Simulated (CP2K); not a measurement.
# GaAlSiH6O (SMILES [AlH2][O][GaH][SiH3]) at PM6

What is the energy change on altering one bond length of GaAlSiH6O at PM6? 

The results are computed with CP2K 2026.2.

3 further runs of the same task are left out: 3 set aside as unsound or not needed.

## 1. The system as given

GaAlSiH6O has 10 atoms, charge 0, and is taken as a singlet. SMILES: `[AlH2][O][GaH][SiH3]`. The shape comes from GFN2-xTB, which is rough for such elements, and wasn't checked as a minimum. This is one conformer, not always the lowest.

Bond lengths: Al1–O2 1.668 Å, O2–Ga3 1.808 Å, Ga3–Si4 2.411 Å, Al1–H5 1.537 Å, Al1–H6 1.538 Å, Ga3–H7 1.618 Å, Si4–H8 1.476 Å, Si4–H9 1.474 Å, Si4–H10 1.475 Å. Some angles: Al1–O2–Ga3 178.0°, O2–Ga3–Si4 113.1°, O2–Al1–H5 120.0°, O2–Al1–H6 118.6°, O2–Ga3–H7 108.4°, Si4–Ga3–H7 138.5°, Ga3–Si4–H8 111.7°, Ga3–Si4–H9 112.3°, Ga3–Si4–H10 109.9°, H5–Al1–H6 121.4°.

## 2. Energy and gradient at PM6

Input file molecule.xyz:

```xyz
10

Al    -0.804900     1.825240    -1.866020
O      0.140380     0.708590    -1.065510
Ga     1.157500    -0.468870    -0.145590
Si     0.034340    -1.388180     1.779460
H     -1.121230     1.635530    -3.357990
H     -1.338620     3.036010    -1.082490
H      2.590720    -0.592020    -0.886090
H     -0.900050    -2.467320     1.402540
H      0.976930    -1.957290     2.759540
H     -0.735070    -0.331690     2.462150
```

Input file job.inp:

```
&FORCE_EVAL
  METHOD Quickstep
  &DFT
    &QS
      METHOD PM6
      EPS_DEFAULT 1.0E-10
      &SE
        &COULOMB
          CUTOFF [angstrom] 50
          RC_RANGE [angstrom] 0
        &END COULOMB
        &EXCHANGE
          CUTOFF [angstrom] 50
          RC_RANGE [angstrom] 0
        &END EXCHANGE
      &END SE
    &END QS
    &POISSON
      PERIODIC NONE
      POISSON_SOLVER ANALYTIC
    &END POISSON
    &SCF
      SCF_GUESS ATOMIC
      EPS_SCF 1.0E-07
      MAX_SCF 30
      &OT
        MINIMIZER DIIS
        PRECONDITIONER FULL_SINGLE_INVERSE
      &END OT
      &OUTER_SCF
        EPS_SCF 1.0E-07
        MAX_SCF 8
      &END OUTER_SCF
    &END SCF
    &PRINT
      &MOMENTS
        PERIODIC F
        REFERENCE COM
        MAX_MOMENT 1
      &END MOMENTS
      &MO_CUBES
        NLUMO 3
        NHOMO -1
        WRITE_CUBE F
      &END MO_CUBES
      &HIRSHFELD OFF
      &END HIRSHFELD
    &END PRINT
  &END DFT
  &SUBSYS
    &CELL
      ABC 13.9 15.5 16.1
      PERIODIC NONE
    &END CELL
    &TOPOLOGY
      COORD_FILE_NAME molecule.xyz
      COORD_FILE_FORMAT XYZ
      &CENTER_COORDINATES
      &END CENTER_COORDINATES
    &END TOPOLOGY
  &END SUBSYS
  &PRINT
    &FORCES ON
    &END FORCES
  &END PRINT
&END FORCE_EVAL
&GLOBAL
  PROJECT job
  RUN_TYPE ENERGY_FORCE
  PRINT_LEVEL MEDIUM
&END GLOBAL
```

Command:

```sh
$ OMP_NUM_THREADS=1 cp2k.psmp -i job.inp -o job.out
```

Log, shortened:

```text
CP2K| version string:                                       CP2K version 2026.2
[...]
 GLOBAL| Method name                                                        CP2K
[...]
 GLOBAL| Run type                                                   ENERGY_FORCE
[...]
                             - Atoms:                                         10
[...]
                             - Spherical basis functions:                     32
[...]
 Number of electrons:                                                         22
[...]
     1 OT DIIS     0.80E-01    0.0     0.23534395       -16.4689361357 -1.65E+01
[...]
    21 OT DIIS     0.80E-01    0.0     0.00000007       -20.4689200128 -5.97E-13
  *** SCF run converged in    21 steps ***
  Core-core repulsion energy [eV]:                            916.99235885557187
  Core Hamiltonian energy [eV]:                              -886.22588336192382
  Two-electron integral energy [eV]:                        -1175.50823018196024
  Electronic energy [eV]:                                   -1473.97999845290406
  Total energy [eV]:                                         -556.98763959733219
  Atomic reference energy [eV]:                               555.40799671175262
  Heat of formation [kcal/mol]:                               -36.42743320636436
[...]
 SE_DIPOLE| Moment [Debye]         -0.30483745       1.14080196      -1.31264334
 SE_DIPOLE| Derivative [a.u.]       0.00000000       0.00000000       0.00000000
 *** WARNING in qs_scf_post_se.F:140 :: Printing of MO cube files not ***
 *** implemented for Semi-Empirical method.                           ***
 ENERGY| Total FORCE_EVAL ( QS ) energy [hartree]            -20.468920012796193
 FORCES| Atomic forces [hartree/bohr]
 FORCES|   Atom     x               y               z               |f|
 FORCES|      1  2.24873267E-03 -1.18112885E-03  2.95431269E-03   3.89612980E-03
 FORCES|      2  2.60135953E-02 -2.95033380E-02  1.95853054E-02   4.39401671E-02
 FORCES|      3 -1.61935069E-02 -6.97710709E-03  1.82507505E-02   2.53771469E-02
 FORCES|      4  2.63873712E-02  2.70805023E-02 -5.28124409E-02   6.49522969E-02
 FORCES|      5 -1.45226931E-03 -5.30730794E-03 -1.28659055E-02   1.39931457E-02
 FORCES|      6 -2.89644507E-03  9.84447344E-03  9.16842547E-03   1.37609257E-02
 FORCES|      7 -3.58415804E-02  6.22573414E-03  1.57943438E-02   3.96590462E-02
 FORCES|      8 -2.45049335E-03 -3.80425169E-03 -4.05315960E-03   6.07497748E-03
 FORCES|      9  6.80718850E-03 -1.27566278E-03  1.50839447E-03   7.08804519E-03
 FORCES|     10 -2.62259263E-03  4.89808654E-03  2.46997361E-03   6.08029716E-03
 FORCES| Sum    -3.46944695E-16 -1.87350135E-16 -3.46944695E-18
 FORCES| Total atomic force                                       3.94312987E-16
[...]
```

Wall time 0.52 s (1 thread of Arm Neoverse V2, shared host).

## 3. The distorted shape

Input file molecule.xyz:

```xyz
10

Al    -1.135738     2.216056    -2.146190
O      0.140380     0.708590    -1.065510
Ga     1.157500    -0.468870    -0.145590
Si     0.034340    -1.388180     1.779460
H     -1.452068     2.026346    -3.638160
H     -1.669458     3.426826    -1.362660
H      2.590720    -0.592020    -0.886090
H     -0.900050    -2.467320     1.402540
H      0.976930    -1.957290     2.759540
H     -0.735070    -0.331690     2.462150
```

Input file mol.inp:

```
&GLOBAL
  PROJECT_NAME mol
  RUN_TYPE ENERGY_FORCE
  PRINT_LEVEL MEDIUM
&END GLOBAL
&FORCE_EVAL
  METHOD Quickstep
  &DFT
    CHARGE 0
    MULTIPLICITY 1
    ! Quickstep
    &QS
      METHOD PM6
      EPS_DEFAULT 1.0E-10
      &SE
        &COULOMB
          CUTOFF [angstrom] 50
          RC_RANGE [angstrom] 0
        &END COULOMB
        &EXCHANGE
          CUTOFF [angstrom] 50
          RC_RANGE [angstrom] 0
        &END EXCHANGE
      &END SE
    &END QS
    ! cluster boundary conditions
    &POISSON
      PERIODIC NONE
      POISSON_SOLVER ANALYTIC
    &END POISSON
    &SCF
      SCF_GUESS ATOMIC
      EPS_SCF 1.0E-07
      MAX_SCF 30
      &OT ON
        MINIMIZER DIIS
        PRECONDITIONER FULL_SINGLE_INVERSE
      &END OT
      &OUTER_SCF
        EPS_SCF 1.0E-07
        MAX_SCF 8
      &END OUTER_SCF
    &END SCF
    &PRINT
      &MOMENTS
        PERIODIC F
        REFERENCE COM
        MAX_MOMENT 1
      &END MOMENTS
      &MO_CUBES
        NLUMO 3
        NHOMO -1
        WRITE_CUBE F
      &END MO_CUBES
      &HIRSHFELD OFF
      &END HIRSHFELD
    &END PRINT
  &END DFT
  &SUBSYS
    ! box in angstrom
    &CELL
      ABC [angstrom] 14.3 15.9 16.4
      PERIODIC NONE
    &END CELL
    &TOPOLOGY
      COORD_FILE_NAME molecule.xyz
      COORD_FILE_FORMAT XYZ
      &CENTER_COORDINATES
      &END CENTER_COORDINATES
    &END TOPOLOGY
  &END SUBSYS
  ! extra output
  &PRINT
    &FORCES ON
    &END FORCES
  &END PRINT
&END FORCE_EVAL
```

Command:

```sh
$ OMP_NUM_THREADS=1 cp2k.psmp -i mol.inp -o mol.out
```

Log, shortened:

```text
CP2K| version string:                                       CP2K version 2026.2
[...]
 GLOBAL| Method name                                                        CP2K
[...]
 GLOBAL| Run type                                                   ENERGY_FORCE
[...]
                             - Atoms:                                         10
[...]
                             - Spherical basis functions:                     32
[...]
 Number of electrons:                                                         22
[...]
     1 OT DIIS     0.80E-01    0.0     0.22655591       -16.6187743327 -1.66E+01
[...]
    18 OT DIIS     0.80E-01    0.0     0.00000008       -20.3638339985 -9.02E-13
  *** SCF run converged in    18 steps ***
  Core-core repulsion energy [eV]:                            870.17397138858394
  Core Hamiltonian energy [eV]:                              -886.71504041289211
  Two-electron integral energy [eV]:                        -1075.17406939961324
  Electronic energy [eV]:                                   -1424.30207511269873
  Total energy [eV]:                                         -554.12810372411479
  Atomic reference energy [eV]:                               555.40799671175262
  Heat of formation [kcal/mol]:                                29.51503579960555
[...]
 SE_DIPOLE| Moment [Debye]          2.60353585      -2.71747060       1.75267075
 SE_DIPOLE| Derivative [a.u.]       0.00000000       0.00000000       0.00000000
 *** WARNING in qs_scf_post_se.F:140 :: Printing of MO cube files not ***
 *** implemented for Semi-Empirical method.                           ***
 ENERGY| Total FORCE_EVAL ( QS ) energy [hartree]            -20.363833998490794
[...]
```

It took 0.48 s on 1 thread of Arm Neoverse V2, shared host.

## 4. What came out

At PM6:

```
                                                          quantity           value
                                         first shape: total energy    -20.46892 Eh
                                        first shape: dipole moment          1.77 D
            first shape: heat of formation at this unrelaxed shape  -36.4 kcal/mol
                             first shape: largest force on an atom      3.340 eV/Å
                                     distorted shape: total energy    -20.36383 Eh
                                    distorted shape: dipole moment          4.15 D
        distorted shape: heat of formation at this unrelaxed shape   29.5 kcal/mol
                         distorted shape: largest force on an atom      5.079 eV/Å
energy change with the Al1–O2 bond stretched from 1.668 to 2.251 Å        2.860 eV
```

In words: With the Al1–O2 bond stretched from 1.668 to 2.251 Å the energy rises by 2.86 eV (66 kcal/mol). The first shape isn't relaxed at this level, so the change isn't measured from a minimum. The largest force (first shape) is 3.34 eV/Å: the shape isn't a stationary point for this species at this level.
